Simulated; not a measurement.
# B: from a guess to a relaxed structure, part 4 of 4

The task: take a trial cell of B to zero force and stress.

DFT PBE, scalar-relativistic, plane waves, PAW.

**6. Second relaxation, mesh chosen anew**

File input.yaml:

```yaml
crystal:
  lattice:
    - [1.1685938807, -4.3058280778, 0.0]
    - [1.1685938807, 4.3058280778, 0.0]
    - [0.0, 0.0, 3.2824663696]
  atoms:
    - { symbol: B, position: [0.5, 0.5, 0.7511604137] }
    - { symbol: B, position: [0.5, 0.5, 0.2488395863] }
    - { symbol: B, position: [0.3205931855, 0.6794068145, 0.5] }
    - { symbol: B, position: [0.6794068145, 0.3205931855, 0.5] }
basis:
  ecutwfc: 420
kpoints:
  mp_grid: { grid: [20, 20, 14] }
hamiltonian:
  xc: pbe
scf:
  occupations: { method: gaussian, width: 0.1 }
output:
  forces: true
  stress: true
  eigenvalues: true
  write_density: true
  write_potential: true
  elf: true
  volumetric_format: npy
relax:
  adjacent_minimum: "off"
  f_tol: 0.01
  max_steps: 80
  cell: { stress_tol: 0.05 }
```

Run with:

```bash
$ dft run input.yaml --threads 1 --pin off --max-ram 2560MiB --backend cpu --events-out ev --progress --plain --runs-dir out
```

The log of the run:

```text
Warning: RAYON_NUM_THREADS=1 ignored (pool sized by the plan → 1); use --threads N
Engine: dft, x86_64-unknown-linux-gnu
Pseudopotentials: kind: paw
Pseudopotential: B, paw, valence charge 3, recommended cutoff 420 eV (normal), B.paw
Functional definition: PBE
  parameter kappa = 0.804
  parameter beta = 0.06672455060314922
  exchange = pbe_x(kappa = kappa, mu = beta*pi^2/3)
  correlation = pbe_c(beta = beta)
Crystal: 4 atoms, lattice volume = 33.033 Å³
Basis set: ecut = 420 eV, 647 PW (Γ), exchange–correlation on 60×60×48 points (8 copies of the dense FFT grid, shifted against one another)
Bands: 10, of which v1, the nominal top of the filled ones, is band 6 counted from 1 (5 counted from 0)
Symmetry: 8 space group operations
Space group: Cmmm (ITA 65), of the structure as read, at distance tolerance 3.2e-5 Å
k-points: 888 of 5600
Non-local potential: B, projectors of the file, l = 0: 2, l = 1: 2, l = 2: 1
PAW form: soft (Blöchl's): semilocal exchange-correlation on the pseudo side does not see the compensation charge
PAW one-centre angular grid: B, 110 points (default); XC on 64 Gauss nodes
Initial density: superposition of atomic densities (neutral atoms: chi_scale 0, normalization atom), corrected by the library's trained network
Initial wavefunctions: pseudopotential atomic-orbital guess
Functional: x = pbe(κ = 0.804, μ = 0.2195149727645171), c = pbe(β = 0.06672455060314922)
SCF iter   1: F=—  HF=-621.041802 eV  |F-HF|=—  |Δ(HF+E_count)|=         —  Δρ=6.23e-3  dr2=8.38e-3  ethr=1.77e-3  ⟨swp⟩=5.4  Hψ=55206  notcnv=0
preconditioner: auto → none  [metal: Δε(μ)=0.003 eV  Ē_g=10.582 eV  σ=0.100 eV  W_gap=0.02  n_scr=4 (ndim 8)  ℏωp=22.4 eV  f_vac=0.000  D(μ)=0.74/eV (n_scr^D=4)  sad-step TF]
SCF iter   2: F=—  HF=-621.041343 eV  |F-HF|=—  |Δ(HF+E_count)|=   4.59e-4  Δρ=3.66e-3  dr2=3.09e-3  ethr=6.98e-5  ⟨swp⟩=1.1  Hψ=16217  notcnv=0
SCF iter   3: F=—  HF=-621.040980 eV  |F-HF|=—  |Δ(HF+E_count)|=   3.62e-4  Δρ=1.94e-4  dr2=9.28e-6  ethr=2.57e-5  ⟨swp⟩=2.3  Hψ=13992  notcnv=0
SCF iter   4: F=—  HF=-621.040990 eV  |F-HF|=—  |Δ(HF+E_count)|=   9.17e-6  Δρ=6.73e-5  dr2=2.54e-6  ethr=7.74e-8  ⟨swp⟩=2.0  Hψ=13387  notcnv=0
iter 5 did not close the SCF: its close was put off for the readings that it lacked (scf_convergence_deferred on its scf_iter line)
SCF iter   5: F=-621.040989 eV  HF=-621.040989 eV  |F-HF|=1.67e-8  |Δ(HF+E_count)|=   8.57e-7  Δρ=8.39e-6  dr2=1.55e-8  ethr=2.12e-8  ⟨swp⟩=2.3  Hψ=13333  notcnv=0
SCF iter   6: F=-621.040989 eV  HF=-621.040989 eV  |F-HF|=7.19e-10  |Δ(HF+E_count)|=   1.97e-8  Δρ=1.76e-6  dr2=6.93e-10  ethr=1.29e-10  ⟨swp⟩=6.5  Hψ=54248  notcnv=0
SCF 1 converged in 6 iterations: F = -621.040989 eV  dr2 = 6.93e-10
relax step   1: F+E_penalty+E_count = -621.04098871 eV  Δ(F+E_penalty+E_count) = +0.000e0 eV  max|allowed force component| = 5.499e-2 eV/Å  Δτ_max = 0.0000 Å  P = +0.009 GPa  Ω = 33.033 Å³  (6 SCF iters, dr2 threshold 1.00e-7 eV, accepted)
Crystal: 4 atoms, lattice volume = 33.057 Å³
Initial density: handed on by an earlier stage of this run
Initial wavefunctions: those handed on with the density
iter 1 solved again at ethr=2.52e-7 eV; its pass at ethr=3.10e-3 eV (dr2=3.02e-5 eV) is discarded
SCF iter   1: F=—  HF=-621.041349 eV  |F-HF|=—  |Δ(HF+E_count)|=         —  Δρ=3.59e-4  dr2=3.12e-5  ethr=2.52e-7  ⟨swp⟩=2.2  Hψ=67942  notcnv=0
preconditioner: auto → none  [metal: Δε(μ)=0.013 eV  Ē_g=10.579 eV  σ=0.100 eV  W_gap=0.07  n_scr=4 (ndim 8)  ℏωp=22.4 eV  f_vac=0.000  D(μ)=0.72/eV (n_scr^D=4)]
SCF iter   2: F=—  HF=-621.041343 eV  |F-HF|=—  |Δ(HF+E_count)|=   6.11e-6  Δρ=1.38e-4  dr2=3.29e-6  ethr=2.52e-7  ⟨swp⟩=2.0  Hψ=12905  notcnv=0
iter 3 did not close the SCF: its close was put off for the readings that it lacked (scf_convergence_deferred on its scf_iter line)
SCF iter   3: F=-621.041342 eV  HF=-621.041342 eV  |F-HF|=2.62e-9  |Δ(HF+E_count)|=   6.08e-7  Δρ=2.52e-5  dr2=9.00e-8  ethr=2.74e-8  ⟨swp⟩=1.8  Hψ=12569  notcnv=0
iter 4 did not close the SCF: its close was put off for the readings that it lacked (scf_convergence_deferred on its scf_iter line)
SCF iter   4: F=-621.041342 eV  HF=-621.041342 eV  |F-HF|=1.30e-9  |Δ(HF+E_count)|=   9.58e-9  Δρ=4.34e-6  dr2=2.17e-9  ethr=7.50e-10  ⟨swp⟩=2.0  Hψ=12007  notcnv=0
iter 5 did not close the SCF: its close was put off for the readings that it lacked (scf_convergence_deferred on its scf_iter line)
SCF iter   5: F=-621.041342 eV  HF=-621.041342 eV  |F-HF|=2.22e-11  |Δ(HF+E_count)|=   1.47e-9  Δρ=4.62e-7  dr2=2.52e-11  ethr=1.81e-11  ⟨swp⟩=2.2  Hψ=14314  notcnv=0
SCF iter   6: F=-621.041342 eV  HF=-621.041342 eV  |F-HF|=6.82e-13  |Δ(HF+E_count)|=  2.50e-11  Δρ=4.19e-8  dr2=7.92e-13  ethr=1.00e-12  ⟨swp⟩=4.4  Hψ=40454  notcnv=0
SCF 2 converged in 6 iterations: F = -621.041342 eV  dr2 = 7.92e-13
relax step   2: F+E_penalty+E_count = -621.04134243 eV  Δ(F+E_penalty+E_count) = -3.537e-4 eV  max|allowed force component| = 3.863e-2 eV/Å  Δτ_max = 0.0011 Å  P = -0.005 GPa  Ω = 33.057 Å³  energy of the carried Pulay correction = -4.928e-5 eV  (6 SCF iters, dr2 threshold 4.00e-7 eV, accepted)
Crystal: 4 atoms, lattice volume = 33.094 Å³
iter 1 solved again at ethr=9.17e-7 eV; its pass at ethr=3.10e-3 eV (dr2=1.10e-4 eV) is discarded
SCF iter   1: F=—  HF=-621.041492 eV  |F-HF|=—  |Δ(HF+E_count)|=         —  Δρ=5.63e-4  dr2=1.06e-4  ethr=9.17e-7  ⟨swp⟩=2.2  Hψ=67452  notcnv=0
preconditioner: auto → none  [metal: Δε(μ)=0.006 eV  Ē_g=10.569 eV  σ=0.100 eV  W_gap=0.03  n_scr=4 (ndim 8)  ℏωp=22.4 eV  f_vac=0.000  D(μ)=0.68/eV (n_scr^D=4)]
SCF iter   2: F=—  HF=-621.041468 eV  |F-HF|=—  |Δ(HF+E_count)|=   2.46e-5  Δρ=2.10e-4  dr2=7.65e-6  ethr=8.82e-7  ⟨swp⟩=2.0  Hψ=11561  notcnv=0
iter 3 did not close the SCF: its close was put off for the readings that it lacked (scf_convergence_deferred on its scf_iter line)
SCF iter   3: F=-621.041466 eV  HF=-621.041466 eV  |F-HF|=5.08e-8  |Δ(HF+E_count)|=   1.22e-6  Δρ=4.61e-5  dr2=2.60e-7  ethr=6.38e-8  ⟨swp⟩=1.9  Hψ=13012  notcnv=0
iter 4 did not close the SCF: its close was put off for the readings that it lacked (scf_convergence_deferred on its scf_iter line)
SCF iter   4: F=-621.041466 eV  HF=-621.041466 eV  |F-HF|=3.81e-9  |Δ(HF+E_count)|=   6.46e-8  Δρ=7.21e-6  dr2=5.78e-9  ethr=2.17e-9  ⟨swp⟩=1.6  Hψ=11400  notcnv=0
iter 5 did not close the SCF: its close was put off for the readings that it lacked (scf_convergence_deferred on its scf_iter line)
SCF iter   5: F=-621.041466 eV  HF=-621.041466 eV  |F-HF|=3.23e-11  |Δ(HF+E_count)|=   4.34e-9  Δρ=8.91e-7  dr2=1.91e-10  ethr=4.82e-11  ⟨swp⟩=2.4  Hψ=14324  notcnv=0
SCF iter   6: F=-621.041466 eV  HF=-621.041466 eV  |F-HF|=2.39e-12  |Δ(HF+E_count)|=  1.39e-11  Δρ=2.01e-7  dr2=6.90e-12  ethr=1.59e-12  ⟨swp⟩=4.4  Hψ=45931  notcnv=0
SCF 3 converged in 6 iterations: F = -621.041466 eV  dr2 = 6.90e-12
relax step   3: F+E_penalty+E_count = -621.04146638 eV  Δ(F+E_penalty+E_count) = -1.239e-4 eV  max|allowed force component| = 1.188e-2 eV/Å  Δτ_max = 0.0023 Å  P = +0.020 GPa  Ω = 33.094 Å³  energy of the carried Pulay correction = -1.267e-4 eV  (6 SCF iters, dr2 threshold 4.00e-7 eV, accepted)
Crystal: 4 atoms, lattice volume = 33.090 Å³
iter 1 solved again at ethr=8.13e-8 eV; its pass at ethr=3.10e-3 eV (dr2=9.76e-6 eV) is discarded
SCF iter   1: F=—  HF=-621.041481 eV  |F-HF|=—  |Δ(HF+E_count)|=         —  Δρ=1.29e-4  dr2=9.40e-6  ethr=8.13e-8  ⟨swp⟩=1.8  Hψ=64312  notcnv=0
preconditioner: auto → none  [metal: Δε(μ)=0.011 eV  Ē_g=10.570 eV  σ=0.100 eV  W_gap=0.06  n_scr=4 (ndim 8)  ℏωp=22.4 eV  f_vac=0.000  D(μ)=0.69/eV (n_scr^D=4)]
SCF iter   2: F=—  HF=-621.041481 eV  |F-HF|=—  |Δ(HF+E_count)|=   6.85e-7  Δρ=3.74e-5  dr2=3.41e-7  ethr=7.84e-8  ⟨swp⟩=2.3  Hψ=12000  notcnv=0
SCF iter   3: F=—  HF=-621.041481 eV  |F-HF|=—  |Δ(HF+E_count)|=   1.72e-7  Δρ=9.63e-6  dr2=1.02e-8  ethr=2.84e-9  ⟨swp⟩=2.4  Hψ=13267  notcnv=0
iter 4 did not close the SCF: its close was put off for the readings that it lacked (scf_convergence_deferred on its scf_iter line)
SCF iter   4: F=-621.041481 eV  HF=-621.041481 eV  |F-HF|=8.62e-11  |Δ(HF+E_count)|=   5.67e-9  Δρ=1.01e-6  dr2=1.18e-10  ethr=8.47e-11  ⟨swp⟩=1.9  Hψ=12291  notcnv=0
iter 5 did not close the SCF: its close was put off for the readings that it lacked (scf_convergence_deferred on its scf_iter line)
SCF iter   5: F=-621.041481 eV  HF=-621.041481 eV  |F-HF|=3.41e-12  |Δ(HF+E_count)|=  9.88e-11  Δρ=1.19e-7  dr2=6.02e-12  ethr=1.00e-12  ⟨swp⟩=2.5  Hψ=14335  notcnv=0
SCF iter   6: F=-621.041481 eV  HF=-621.041481 eV  |F-HF|=0.00e0  |Δ(HF+E_count)|=  1.25e-12  Δρ=2.99e-8  dr2=1.39e-13  ethr=1.00e-12  ⟨swp⟩=4.2  Hψ=37447  notcnv=0
SCF 4 converged in 6 iterations: F = -621.041481 eV  dr2 = 1.39e-13
relax step   4: F+E_penalty+E_count = -621.04148131 eV  Δ(F+E_penalty+E_count) = -1.494e-5 eV  max|allowed force component| = 5.336e-3 eV/Å  Δτ_max = 0.0005 Å  P = -0.008 GPa  Ω = 33.090 Å³  energy of the carried Pulay correction = -1.197e-4 eV  (6 SCF iters, accepted)
Initial wavefunctions: pseudopotential atomic-orbital guess (no wavefunctions were taken with the density)
iter 1 solved again at ethr=4.28e-8 eV; its pass at ethr=3.10e-3 eV (dr2=5.14e-6 eV) is discarded
SCF iter   1: F=—  HF=-621.041599 eV  |F-HF|=—  |Δ(HF+E_count)|=         —  Δρ=1.63e-5  dr2=8.95e-9  ethr=4.28e-8  ⟨swp⟩=3.4  Hψ=81019  notcnv=0
preconditioner: auto → none  [metal: Δε(μ)=0.010 eV  Ē_g=10.570 eV  σ=0.100 eV  W_gap=0.05  n_scr=4 (ndim 8)  ℏωp=22.4 eV  f_vac=0.000  D(μ)=0.69/eV (n_scr^D=4)]
SCF iter   2: F=—  HF=-621.041602 eV  |F-HF|=—  |Δ(HF+E_count)|=   3.10e-6  Δρ=8.40e-6  dr2=2.39e-9  ethr=7.46e-11  ⟨swp⟩=2.3  Hψ=14435  notcnv=0
iter 3 did not close the SCF: its close was put off for the readings that it lacked (scf_convergence_deferred on its scf_iter line)
SCF iter   3: F=-621.041602 eV  HF=-621.041602 eV  |F-HF|=1.13e-11  |Δ(HF+E_count)|=   1.85e-8  Δρ=2.52e-7  dr2=2.17e-11  ethr=1.99e-11  ⟨swp⟩=2.0  Hψ=14203  notcnv=0
iter 4 did not close the SCF: its close was put off for the readings that it lacked (scf_convergence_deferred on its scf_iter line)
SCF iter   4: F=-621.041602 eV  HF=-621.041602 eV  |F-HF|=2.27e-13  |Δ(HF+E_count)|=  5.00e-12  Δρ=1.24e-7  dr2=2.91e-12  ethr=1.00e-12  ⟨swp⟩=1.0  Hψ=8885  notcnv=0
iter 5 did not close the SCF: its close was put off for the readings that it lacked (scf_convergence_deferred on its scf_iter line)
SCF iter   5: F=-621.041602 eV  HF=-621.041602 eV  |F-HF|=1.14e-13  |Δ(HF+E_count)|=  1.14e-13  Δρ=1.57e-8  dr2=8.28e-14  ethr=1.00e-12  ⟨swp⟩=1.0  Hψ=8880  notcnv=0
iter 6 did not close the SCF: its close was put off for the readings that it lacked (scf_convergence_deferred on its scf_iter line)
SCF iter   6: F=-621.041602 eV  HF=-621.041602 eV  |F-HF|=0.00e0  |Δ(HF+E_count)|=  1.14e-13  Δρ=3.51e-9  dr2=1.39e-15  ethr=1.00e-12  ⟨swp⟩=1.0  Hψ=8880  notcnv=0
SCF iter   7: F=-621.041602 eV  HF=-621.041602 eV  |F-HF|=0.00e0  |Δ(HF+E_count)|=  2.27e-13  Δρ=1.29e-9  dr2=4.60e-16  ethr=1.00e-12  ⟨swp⟩=2.7  Hψ=31061  notcnv=0
SCF 5 converged in 7 iterations: F = -621.041602 eV  dr2 = 4.60e-16
relax step   5: F+E_penalty+E_count = -621.04160209 eV  Δ(F+E_penalty+E_count) = -1.208e-4 eV  max|allowed force component| = 5.315e-3 eV/Å  Δτ_max = 0.0000 Å  P = -0.004 GPa  Ω = 33.090 Å³  stress off target by 7.88e-3 GPa  SCF on the basis re-selected at this cell (its energy is not comparable with the rows above)  (7 SCF iters)
basis re-selected at this cell: Δ(F+E_penalty+E_count) = -1.208e-4 eV, ΔP = +0.004 GPa vs the last step (what re-selecting the basis moved, of the pressure what is left beyond the Pulay correction that the steps carried, after the strain that the cell walked since its last selection, with what the two solves' SCF thresholds leave and, on support functions, any second-order correction that the steps lacked; it is no measure of the basis error at this ecutwfc). This SCF's stress stands 7.88e-3 GPa from its target on what of the cell is left free (relax.cell.stress_tol is 5.00e-2 GPa) and its largest allowed force component is 5.32e-3 eV/Å (relax.f_tol is 1.00e-2 eV/Å): within both
SCF converged after 7 iterations
Free energy (F): -621.041602 eV
Harris-Foulkes:  -621.041602 eV  (|F-HF|=0.00e0)
Internal energy: -621.038155 eV  (E = F + TS)
E sigma→0 (E₀):  -621.039878 eV
Entropy (-TS):   -0.003447 eV (-0.862 meV/atom)
Fermi energy:    7.691660 eV
--- Per-component energies (eV) ---
  E_band       = 16.818751
  E_kinetic    = 190.269088
  E_local      = -125.428835  (includes V_loc(G=0)·N_el)
  E_nonlocal   = 48.417876
  E_hartree    = 32.060560
  E_xc         = -126.461801
  E_vxc        = -149.779666  (∫ρ·V_xc dr)
  E_paw        = -314.481491  (= ΣΔE_a)
  E_vpaw       = -10.780823  (= ΣTr[D̂ρ^β])
  E_aug_tail   = -0.000010  (compensation charges beyond the density's cutoff)
  E_ewald      = -325.413542
  E_smearing   = -0.003447  (= −TS)
  E_closure    = 0.000000  (closes the sum)
  Σ components = -621.041602   (vs F -621.041602, Δ=0.00e0)
--- Forces (eV/Å), atoms counted from 1 ---
  atom   1  B      0.00000000    -0.00000000    -0.00531501
  atom   2  B     -0.00000000     0.00000000     0.00531501
  atom   3  B     -0.00000000     0.00218779     0.00000000
  atom   4  B      0.00000000    -0.00218779    -0.00000000
  max |Σ_I F_I| component: 5.55e-17 eV/Å
--- Stress (GPa, compression-positive) ---
       -0.007882       0.000000      -0.000000
        0.000000      -0.000551       0.000000
       -0.000000       0.000000      -0.002882
  P = ⅓ Tr σ = -0.0038 GPa (-0.038 kbar)
--- Band table (eV; the first three rows and the last of 888) ---
  k-point 0: bands = ["-7.1297", "-0.9089", "-0.8491", "1.8446", "5.1598", "9.4850", "12.2173", "12.5350", "13.8155", "15.1025"]
  k-point 1: bands = ["-7.0850", "-0.8587", "-0.8242", "1.5122", "5.4104", "9.1556", "12.2766", "12.5441", "13.5057", "15.5835"]
  k-point 2: bands = ["-6.9532", "-0.7545", "-0.7114", "0.7654", "5.8755", "8.3586", "12.4533", "12.5701", "13.2178", "16.3767"]
  k-point 887: bands = ["-5.0676", "-3.2738", "-1.8834", "1.5981", "4.5070", "11.6918", "12.3496", "12.7576", "13.0976", "16.0874"]
--- Relaxed structure (4 steps of the walk, 4 accepted, 1 SCFs on fresh bases) ---
  F+E_penalty+E_count = -621.04160209 eV   max|allowed force component| = 5.315e-3 eV/Å   (the final SCF, on the basis selected at the relaxed cell)
  cell:  # Å, volume = 33.0903 Å³
    - [1.1732804744916345, -4.306588758570692, -1.0132148210849483e-19]
    - [1.1732804744916345, 4.306588758570692, -1.0132148210850104e-19]
    - [-2.846021727753289e-19, -2.3643140273235952e-33, 3.274429121151755]
  atoms:
    - { symbol: B, position: [0.49999999999999994, 0.49999999999999994, 0.7511318526159261] }
    - { symbol: B, position: [0.49999999999999994, 0.49999999999999994, 0.24886814738407378] }
    - { symbol: B, position: [0.3202472052530648, 0.6797527947469351, 0.49999999999999994] }
    - { symbol: B, position: [0.6797527947469351, 0.3202472052530648, 0.49999999999999994] }
```

Run time: 97 s. Hardware: 1 thread of Intel Xeon Platinum 8259CL at 2.50GHz (Skylake/Cascade Lake), shared host; peak memory 0.68 GiB.

Relaxation path:

| step | energy from step 1 (eV/cell) | largest force component (eV/Å) | pressure (GPa) | volume (Å³) |
| --- | --- | --- | --- | --- |
| 1 | 0.0000 | 0.0550 | 0.01 | 33.03 |
| 2 | -0.0004 | 0.0386 | -0.01 | 33.06 |
| 3 | -0.0005 | 0.0119 | 0.02 | 33.09 |
| 4 | -0.0005 | 0.0053 | -0.01 | 33.09 |
| 5 | -0.0006 | 0.0053 | 0.00 | 33.09 |

Step 1 is the start. Step 5 repeats the geometry before it on a plane-wave basis chosen anew for that cell, so its energy need not be comparable with the rows above.

Lengths and angles in the start's conventional setting:

|  | before | after | change |
| --- | --- | --- | --- |
| a (Å) | 2.337 | 2.347 | +0.4 % |
| b (Å) | 8.612 | 8.613 | 0.0 % |
| c (Å) | 3.282 | 3.274 | -0.2 % |
| volume (Å³/atom) | 8.26 | 8.27 | +0.2 % |
| shortest distance (Å) | 1.634 | 1.630 | -0.2 % |
| space group (0.01 Å) | Cmmm | Cmmm | same |

The run keeps the 8 symmetry operations of the start, so it could not have lowered the symmetry.

The maps below are laid out on this run's own conventional cell (a, b, c = 2.347, 8.613, 3.274 Å).

Density in a lattice plane of the grid's cell (edges 8.61 and 3.27 Å, at 0.500 of the third edge), which holds B.

Ten even steps from ' ' (0.04 e/Å³) to '@' (1.02 e/Å³):
```
%%##==::..            ......            ..::==##
::****==--::::....  ....::....  ....::::--==****
%%%%%%##++**++--::..............::--++**++##%%%%
%%%%%%%%--++%%++--..............--++%%++--%%%%%%
%%%%%%##++**++--::..............::--++**++##%%%%
::****==--::::....  ....::....  ....::::--==****
%%##==::..            ......            ..::==##
@@##--..              ......              ..--##
```
Columns run along the first of these edges and rows up along the second, over one cell in 24 and 8 even steps from the bottom left corner. Atoms in the plane (fractional): B at (1.00, 0.75), B at (1.00, 0.25), B at (0.18, 0.50), B at (0.82, 0.50).

ELF in the same plane.

Values, 6 rows by 12 columns:
```
0.20 0.68 0.46 0.35 0.10 0.15 0.37 0.15 0.10 0.35 0.46 0.68
0.11 0.86 0.41 0.71 0.33 0.16 0.31 0.16 0.33 0.71 0.41 0.86
0.77 0.88 0.00 0.74 0.46 0.14 0.21 0.14 0.46 0.74 0.00 0.88
0.11 0.86 0.41 0.71 0.33 0.16 0.31 0.16 0.33 0.71 0.41 0.86
0.20 0.68 0.46 0.35 0.10 0.15 0.37 0.15 0.10 0.35 0.46 0.68
0.93 0.71 0.13 0.04 0.02 0.13 0.33 0.13 0.02 0.04 0.13 0.71
```
Columns run along the first of these edges and rows up along the second, over one cell in 12 and 6 even steps from the bottom left corner. Atoms in the plane (fractional): B at (1.00, 0.75), B at (1.00, 0.25), B at (0.18, 0.50), B at (0.82, 0.50).

Both are smooth fields of the valence electrons: close to the nuclei they are not physical.

The highest ELF values outside the cores: 0.93 on the B–B line, 0.8 Å from B.

**7. Changing settings: mp_grid.grid [16, 16, 11], lower_state_search light**

File input.yaml:

```yaml
crystal:
  lattice:
    - [1.1732804745, -4.3065887586, 0.0]
    - [1.1732804745, 4.3065887586, 0.0]
    - [0.0, 0.0, 3.2744291212]
  atoms:
    - { symbol: B, position: [0.5, 0.5, 0.7511318526] }
    - { symbol: B, position: [0.5, 0.5, 0.2488681474] }
    - { symbol: B, position: [0.3202472053, 0.6797527947, 0.5] }
    - { symbol: B, position: [0.6797527947, 0.3202472053, 0.5] }
basis:
  ecutwfc: 420
kpoints:
  mp_grid: { grid: [16, 16, 11] }
hamiltonian:
  xc: pbe
scf:
  occupations: { method: gaussian, width: 0.1 }
  lower_state_search: light
output:
  forces: true
  eigenvalues: true
  stress: true
```

Run with:

```bash
$ dft run input.yaml --threads 1 --pin off --max-ram 2560MiB --backend cpu --events-out ev --progress --plain --runs-dir out
```

The log of the run (excerpt; [...] marks lines left out):

```text
Warning: RAYON_NUM_THREADS=1 ignored (pool sized by the plan → 1); use --threads N
[...]
Pseudopotentials: kind: paw
Pseudopotential: B, paw, valence charge 3, recommended cutoff 420 eV (normal), B.paw
Functional definition: PBE
[...]
Crystal: 4 atoms, lattice volume = 33.090 Å³
Basis set: ecut = 420 eV, 647 PW (Γ), exchange–correlation on 60×60×48 points (8 copies of the dense FFT grid, shifted against one another)
[...]
  atom   3  B      0.00000000    -0.03327191     0.00000000
  atom   4  B      0.00000000     0.03327191     0.00000000
[...]
--- Stress (GPa, compression-positive) ---
       -0.377232       0.000000       0.000000
        0.000000      -0.446895       0.000000
        0.000000       0.000000       0.797106
  P = ⅓ Tr σ = -0.0090 GPa (-0.090 kbar)
--- Band table (eV; the first three rows and the last of 438) ---
  k-point 0: bands = ["-7.1317", "-0.9095", "-0.8520", "1.8387", "5.1597", "9.4846", "12.2130", "12.5329", "13.8129", "15.1036"]
[...]
```

It took 7.5 s on 1 thread of Intel Xeon Platinum 8259CL at 2.50GHz (Skylake/Cascade Lake), shared host; peak memory 0.46 GiB.

```csv
run,ending,energy change,pressure (GPa),gap (eV),force (eV/Å),cycles,time
step 6,converged,0,0.0,0.00,0.01,-,97 s
variant,converged,+0.2 meV/atom,0.0,0.00,0.04,6,7.5 s
```


**8. What came out**

What follows sums up all 4 parts. Changes of volume or cell count from the first structure of part 1.

| quantity | value |
| --- | --- |
| symmetry at the end (tolerance 0.05 Å) | space group Cmmm (No. 65) |
| conventional cell | a = 2.347 Å, b = 8.613 Å, c = 3.274 Å, α = 90.00°, β = 90.00°, γ = 90.00° |
| volume | 8.27 Å³/atom |
| energy over the standard state | +0.65 eV/atom |
| gap on the mesh | none (metal) |

In words: The space group Cmmm (No. 65) is kept, and the volume per atom shrinks by 0.8 % from the first guess. It lies above the element's standard state, so it is metastable at best. No finished test with a distortion of lower symmetry is shown, so the end may be a saddle point.
